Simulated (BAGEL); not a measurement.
# BNH3SF (SMILES NB(F)S) at HF/6-311+G(d,p) (density fitting with qzvpp-jkfit)

What is the energy change on altering one bond length of BNH3SF at HF/6-311+G** (density fitting with qzvpp-jkfit)? 

The results are computed with BAGEL 1.2.2.

2 further runs of the same task are left out: 2 set aside as unsound or not needed.

## (1) The system as given

BNH3SF: 7 atoms, total charge 0, spin state singlet. As SMILES, `NB(F)S`. The shape is that of a GFN2-xTB optimisation. This is one conformer, not always the lowest.

Bond lengths: N1–B2 1.389 Å, B2–F3 1.331 Å, B2–S4 1.812 Å, N1–H5 1.004 Å, N1–H6 1.006 Å, S4–H7 1.327 Å. Angles: N1–B2–F3 118.2°, N1–B2–S4 123.5°, F3–B2–S4 118.2°, B2–N1–H5 125.3°, B2–N1–H6 121.2°, B2–S4–H7 96.6°, H5–N1–H6 113.5°.

## (2) A single-point energy at HF/6-311+G(d,p) (density fitting with qzvpp-jkfit)

The input, job.json:

```json
{ "bagel": [

{
  "title": "molecule",
  "basis": "6-311+gss.json",
  "df_basis": "qzvpp-jkfit",
  "angstrom": true,
  "geometry": [
    { "atom": "N", "xyz": [      -0.158770,       0.722100,       0.592520 ] },
    { "atom": "B", "xyz": [       0.223960,      -0.562120,       0.225210 ] },
    { "atom": "F", "xyz": [       0.639230,      -1.392210,       1.179430 ] },
    { "atom": "S", "xyz": [       0.182100,      -1.169880,      -1.481210 ] },
    { "atom": "H", "xyz": [      -0.489480,       1.430730,      -0.036570 ] },
    { "atom": "H", "xyz": [      -0.125280,       1.022070,       1.551710 ] },
    { "atom": "H", "xyz": [      -0.271750,      -0.050680,      -2.031090 ] }
  ]
},

{
  "title": "hf"
},

{
  "title": "print",
  "file": "orbitals.molden",
  "orbitals": true
}

]}
```

The basis set 6-311+G** is read from a file made from the Basis Set Exchange's data (not shown).

Command:

```bash
$ BAGEL_NUM_THREADS=1 BAGEL job.json > job.out
```

Output:

```text
* using 1 threads per process

  ===============================================================
  ===============================================================

  *** Geometry ***

  { "atom" : "N", "xyz" : [     -0.300032,      1.364571,      1.119701 ] },
  { "atom" : "B", "xyz" : [      0.423223,     -1.062253,      0.425585 ] },
  { "atom" : "F", "xyz" : [      1.207970,     -2.630896,      2.228800 ] },
  { "atom" : "S", "xyz" : [      0.344119,     -2.210753,     -2.799081 ] },
  { "atom" : "H", "xyz" : [     -0.924983,      2.703688,     -0.069107 ] },
  { "atom" : "H", "xyz" : [     -0.236745,      1.931432,      2.932307 ] },
  { "atom" : "H", "xyz" : [     -0.513533,     -0.095771,     -3.838204 ] },

  Number of auxiliary basis functions:      411

  Since a DF basis is specified, we compute 2- and 3-index integrals:
    o Being stored without compression. Storage requirement is 0.043 GB

  Number of basis functions:      114
  Number of electrons      :       40

    * METHOD: MOLECULE                             0.12

  *** RHF ***

  === Nuclear Repulsion ===
   147.0208203882

      * DIIS with orbital gradients will be used.

  === RHF iteration (6-311+gss.json) ===
      0       -577.71347447          0.02948311           0.04
      1       -577.94463638          0.01848607           0.04
      2       -578.04914127          0.00169547           0.04
      3       -578.05108089          0.00058642           0.04
      4       -578.05123900          0.00014123           0.04
      5       -578.05125217          0.00003674           0.04
      6       -578.05125342          0.00001270           0.04
      7       -578.05125359          0.00000255           0.04
      8       -578.05125360          0.00000105           0.04
      9       -578.05125360          0.00000049           0.04
     10       -578.05125360          0.00000014           0.03
     11       -578.05125360          0.00000006           0.04
     12       -578.05125360          0.00000002           0.04
     13       -578.05125360          0.00000001           0.03
    * SCF iteration converged.

    * Permanent dipole moment:
           (    0.429016,    -1.267259,     0.009380) a.u.

    * METHOD: HF                                   0.60

    * METHOD: PRINT                                0.02

  ===============================================================
```

It took 0.9 s on 1 thread of AMD EPYC 9R45 (Zen 5), shared host; peak memory 0.13 GiB.

## (3) The distorted shape at the same level

The input, job.json:

```json
{ "bagel" : [

{
  "title" : "molecule",
  "basis" : "6-311+gss.json",
  "df_basis" : "qzvpp-jkfit",
  "angstrom" : "true",
  "geometry" : [
    { "atom" : "N", "xyz" : [      -0.350135,       1.364209,       0.776175 ] },
    { "atom" : "B", "xyz" : [       0.223960,      -0.562120,       0.225210 ] },
    { "atom" : "F", "xyz" : [       0.639230,      -1.392210,       1.179430 ] },
    { "atom" : "S", "xyz" : [       0.182100,      -1.169880,      -1.481210 ] },
    { "atom" : "H", "xyz" : [      -0.680845,       2.072839,       0.147085 ] },
    { "atom" : "H", "xyz" : [      -0.316645,       1.664179,       1.735365 ] },
    { "atom" : "H", "xyz" : [      -0.271750,      -0.050680,      -2.031090 ] }
  ]
},

{
  "title" : "hf"
},

{
  "title" : "print",
  "file" : "orbitals.molden",
  "orbitals" : "true"
}

]}
```

The basis set 6-311+G** is read from a file made from the Basis Set Exchange's data (not shown).

Command:

```bash
$ BAGEL_NUM_THREADS=1 BAGEL job.json > job.out
```

Output:

```text
* using 1 threads per process

  ===============================================================
  ===============================================================

  *** Geometry ***

  { "atom" : "N", "xyz" : [     -0.661659,      2.577981,      1.466758 ] },
  { "atom" : "B", "xyz" : [      0.423223,     -1.062253,      0.425585 ] },
  { "atom" : "F", "xyz" : [      1.207970,     -2.630896,      2.228800 ] },
  { "atom" : "S", "xyz" : [      0.344119,     -2.210753,     -2.799081 ] },
  { "atom" : "H", "xyz" : [     -1.286611,      3.917098,      0.277950 ] },
  { "atom" : "H", "xyz" : [     -0.598372,      3.144843,      3.279365 ] },
  { "atom" : "H", "xyz" : [     -0.513533,     -0.095771,     -3.838204 ] },

  Number of auxiliary basis functions:      411

  Since a DF basis is specified, we compute 2- and 3-index integrals:
    o Being stored without compression. Storage requirement is 0.043 GB

  Number of basis functions:      114
  Number of electrons      :       40

    * METHOD: MOLECULE                             0.12

  *** RHF ***

  === Nuclear Repulsion ===
   133.6400468141

      * DIIS with orbital gradients will be used.

  === RHF iteration (6-311+gss.json) ===
      0       -577.44210245          0.03415014           0.04
      1       -577.62751538          0.02878468           0.04
      2       -577.90859076          0.00231228           0.03
      3       -577.91258330          0.00125336           0.03
      4       -577.91345064          0.00031252           0.03
      5       -577.91358987          0.00012904           0.03
      6       -577.91361850          0.00005735           0.03
      7       -577.91362479          0.00001874           0.04
      8       -577.91362517          0.00001162           0.03
      9       -577.91362525          0.00000294           0.03
     10       -577.91362526          0.00000164           0.03
     11       -577.91362526          0.00000043           0.04
     12       -577.91362526          0.00000015           0.03
     13       -577.91362526          0.00000006           0.03
     14       -577.91362526          0.00000004           0.04
     15       -577.91362526          0.00000002           0.03
     16       -577.91362526          0.00000001           0.04
    * SCF iteration converged.

    * Permanent dipole moment:
           (    0.125643,    -0.111860,     0.621009) a.u.

    * METHOD: HF                                   0.70

    * METHOD: PRINT                                0.02

  ===============================================================
```

Wall time 1 s (1 thread of AMD EPYC 9R45 (Zen 5), shared host); peak memory 0.13 GiB.

## (4) Summary of results

At HF/6-311+G** (density fitting with qzvpp-jkfit):

```
                                                         quantity          value
                                        first shape: total energy  -578.05125 Eh
                                       first shape: dipole moment         3.40 D
                                         first shape: HOMO energy      -10.39 eV
                                         first shape: LUMO energy        1.16 eV
                                       first shape: HOMO–LUMO gap       11.55 eV
                                    distorted shape: total energy  -577.91363 Eh
                                   distorted shape: dipole moment         1.64 D
                                     distorted shape: HOMO energy       -9.93 eV
                                     distorted shape: LUMO energy        1.17 eV
                                   distorted shape: HOMO–LUMO gap       11.10 eV
energy change with the N1–B2 bond stretched from 1.389 to 2.084 Å       3.745 eV
```

What this shows: With the N1–B2 bond stretched from 1.389 to 2.084 Å the energy rises by 3.75 eV (361 kJ/mol). The first shape isn't relaxed at this level, so the change isn't measured from a minimum.
